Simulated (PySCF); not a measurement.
# [SnH5]-: structure of the singlet

Where does singlet [SnH5]- go from a trigonal bipyramidal start, is the end point a minimum, and what are its modes, charges and moments?

Method: PBE0, basis Sn def2-TZVPD with ECP28, H def2-TZVPD, scalar-relativistic core potentials, no spin–orbit coupling, density fitting; program: PySCF 2.14.0.

## 1. Where the work starts

6 atoms, charge -1, spin multiplicity 1.

Bond lengths: Sn1–H2 1.720 Å, Sn1–H3 1.720 Å, Sn1–H4 1.720 Å, Sn1–H5 1.720 Å, Sn1–H6 1.720 Å. Angles: H2–Sn1–H3 180.0°, H2–Sn1–H4 90.0°, H2–Sn1–H5 90.0°, H2–Sn1–H6 90.0°, H3–Sn1–H4 90.0°, H3–Sn1–H5 90.0°, H3–Sn1–H6 90.0°, H4–Sn1–H5 120.0°, H4–Sn1–H6 120.0°, H5–Sn1–H6 120.0°.

```xyz
6
charge -1 multiplicity 1
Sn    0.0000    0.0000    0.0000
H     0.0000    0.0000    1.7200
H     0.0000    0.0000   -1.7200
H     1.7200    0.0000    0.0000
H    -0.8600    1.4896    0.0000
H    -0.8600   -1.4896    0.0000
```

## 2. Relaxation: trigonal bipyramidal start, singlet

One driver script runs all steps and calls PySCF; scf.py shows how it sets up the SCF of each step. The optimiser is the driver's own. Before each start the driver seeks the lowest SCF state from one or more starting densities and follows internal instabilities, so scf.py alone need not reach the same state.

The program finds D3h symmetry in the start, which this walk keeps. Threshold on the gradient: 0.0003 Eh/bohr, with a further test on the energy change.

scf.py reads:

```python
from pyscf import gto, scf, dft
mol = gto.M(atom='''
Sn    -0.000000     0.000000    -0.000000
H      0.000000    -0.000000     1.720000
H     -0.000000     0.000000    -1.720000
H      1.720021    -0.000018    -0.000000
H     -0.859995     1.489591     0.000000
H     -0.860026    -1.489573     0.000000''',
    basis={'Sn': 'def2-TZVPD', 'H': 'def2-TZVPD'},
    ecp={'Sn': 'def2-TZVPD'},
    charge=-1, spin=0)
mf = dft.RKS(mol, xc='PBE0')
mf.grids.atom_grid = (50, 194)
aux = {'Sn': 'def2-universal-JKFIT', 'H': 'def2-universal-JKFIT'}
mf = mf.density_fit(auxbasis=aux)
mf.kernel()
```

The optimiser's trace:

| step | energy (Eh) | change (kJ/mol) | largest symmetric gradient (Eh/bohr) |
| --- | --- | --- | --- |
| 0 | -217.224345 | 0.00 | 0.03073 |
| 1 | -217.232489 | -21.38 | 0.01333 |
| 2 | -217.234366 | -26.31 | 0.00397 |
| 3 | -217.234550 | -26.80 | 0.00145 |
| 4 | -217.234608 | -26.95 | 0.00114 |
| 5 | -217.234630 | -27.01 | 0.00038 |
| 6 | -217.234633 | -27.01 | 0.00009 |

The walk ran for 24 s (4 threads, shared host).

End point (D3h, 6 steps, 27.0 kJ/mol gained): Sn–H 1.767 Å (×3), Sn–H 1.877 Å (×2); H–Sn–H 90.0° (×6), H–Sn–H 120.0° (×3), H–Sn–H 180.0°.

## 3. Hessian and properties

The point is checked on the finer grid, and tightened if its gradient asks for it. The Hessian and the dipole derivatives come from central differences of analytic gradients, with steps of 0.01 bohr.

scf.py, as its differences from that of step 2:

```diff
@@ -3,6 +3,6 @@
-Sn    -0.000000     0.000000    -0.000000
-H      0.000000    -0.000000     1.720000
-H     -0.000000     0.000000    -1.720000
-H      1.720021    -0.000018    -0.000000
-H     -0.859995     1.489591     0.000000
-H     -0.860026    -1.489573     0.000000''',
+Sn     0.000000     0.000000    -0.000000
+H      0.000000     0.000000     1.876619
+H     -0.000000    -0.000000    -1.876619
+H      1.767281    -0.000019    -0.000000
+H     -0.883624     1.530520    -0.000000
+H     -0.883657    -1.530501     0.000000''',
@@ -13 +13 @@
-mf.grids.atom_grid = (50, 194)
+mf.grids.atom_grid = (75, 302)
```

This SCF starts from the last density.

SCF at the final geometry:

```text
init E= -217.234632277471
  HOMO = -0.013311318910727  LUMO = 0.138197499509892  gap/eV = 4.12276
cycle= 1 E= -217.234632277473  delta_E= -1.62e-12  |g|= 1.24e-07  |ddm|= 1.26e-06
  HOMO = -0.01331134187412  LUMO = 0.138197490005434  gap/eV = 4.12277
Extra cycle  E= -217.234632277474  delta_E= -1.08e-12  |g|= 7.43e-08  |ddm|= 3.44e-07
converged SCF energy = -217.234632277474
```

The whole step took 52 s.

Geometry: D3h; Sn–H 1.767 Å (×3), Sn–H 1.877 Å (×2); H–Sn–H 90.0° (×6), H–Sn–H 120.0° (×3), H–Sn–H 180.0°.

Modes, for the most abundant isotopes:

```json
{"symmetry": "e'", "ω (cm⁻¹)": "405", "IR (km/mol)": "12.0"}
{"symmetry": "e'", "ω (cm⁻¹)": "747", "IR (km/mol)": "946"}
{"symmetry": "a2''", "ω (cm⁻¹)": "751", "IR (km/mol)": "1006"}
{"symmetry": "e''", "ω (cm⁻¹)": "934", "IR (km/mol)": "0.0"}
{"symmetry": "a1'", "ω (cm⁻¹)": "1181", "IR (km/mol)": "0.0"}
{"symmetry": "a2''", "ω (cm⁻¹)": "1315", "IR (km/mol)": "1463"}
{"symmetry": "e'", "ω (cm⁻¹)": "1669", "IR (km/mol)": "1219"}
{"symmetry": "a1'", "ω (cm⁻¹)": "1708", "IR (km/mol)": "0.0"}
```

Every mode is real; the point is a minimum.

Properties at this point:

- Dipole moment about the centre of mass: 0.00 D
- Highest occupied level: -0.36 eV
- Lowest empty level: 3.76 eV
- Rotational constants: 1.785, 1.426, 1.426 cm⁻¹
- Zero-point energy: 74.6 kJ/mol
- Principal polarisabilities: 69.1, 69.1, 89.4 bohr³
- Principal traceless quadrupole moments about the centre of mass: -9.94, 4.97, 4.97 D Å
- Entropy at 298.15 K and 1 bar: 245.0 J/(mol K)
- Heat capacity Cp at 298.15 K: 60.6 J/(mol K)
- Enthalpy at 298.15 K above 0 K: 12.60 kJ/mol
- Rotational symmetry number: 6

Charges (e) and bond orders:

| atom | Mulliken | Löwdin | polar tensor | Mayer order to Sn1 |
| --- | --- | --- | --- | --- |
| Sn1 | -0.51 | 0.03 | 1.53 | – |
| H2,3 | -0.10 | -0.22 | -0.61 | 0.94 |
| H4,5,6 | -0.10 | -0.20 | -0.43 | 0.92 |

Mulliken populations on Sn1 (outside its core potential): s 3.34, p 8.55, d 10.59, f 0.03.

## 4. Outcome

```
                            quantity                                                                                       value
                             minimum                                                                                singlet, D3h
                            geometry  Sn–H 1.767 Å (×3), Sn–H 1.877 Å (×2); H–Sn–H 90.0° (×6), H–Sn–H 120.0° (×3), H–Sn–H 180.0°
                  wavenumbers (cm⁻¹)   405 (e'), 747 (e'), 751 (a2''), 934 (e''), 1181 (a1'), 1315 (a2''), 1669 (e'), 1708 (a1')
      dipole moment (centre of mass)                                                                                      0.00 D
highest occupied, lowest empty level                                                                              -0.36, 3.76 eV
          polar-tensor charge of Sn1                                                                                     +1.53 e
                   zero-point energy                                                                                 74.6 kJ/mol
                 entropy at 298.15 K                                                                             245.0 J/(mol K)
```

What this shows: The trigonal bipyramidal start keeps its D3h symmetry and ends in a minimum. The strongest infrared band lies at 1315 cm⁻¹ (a2'', stretch). Only this shape and spin were tried, so other structures or states may lie lower.

The search up to here took 79 s.
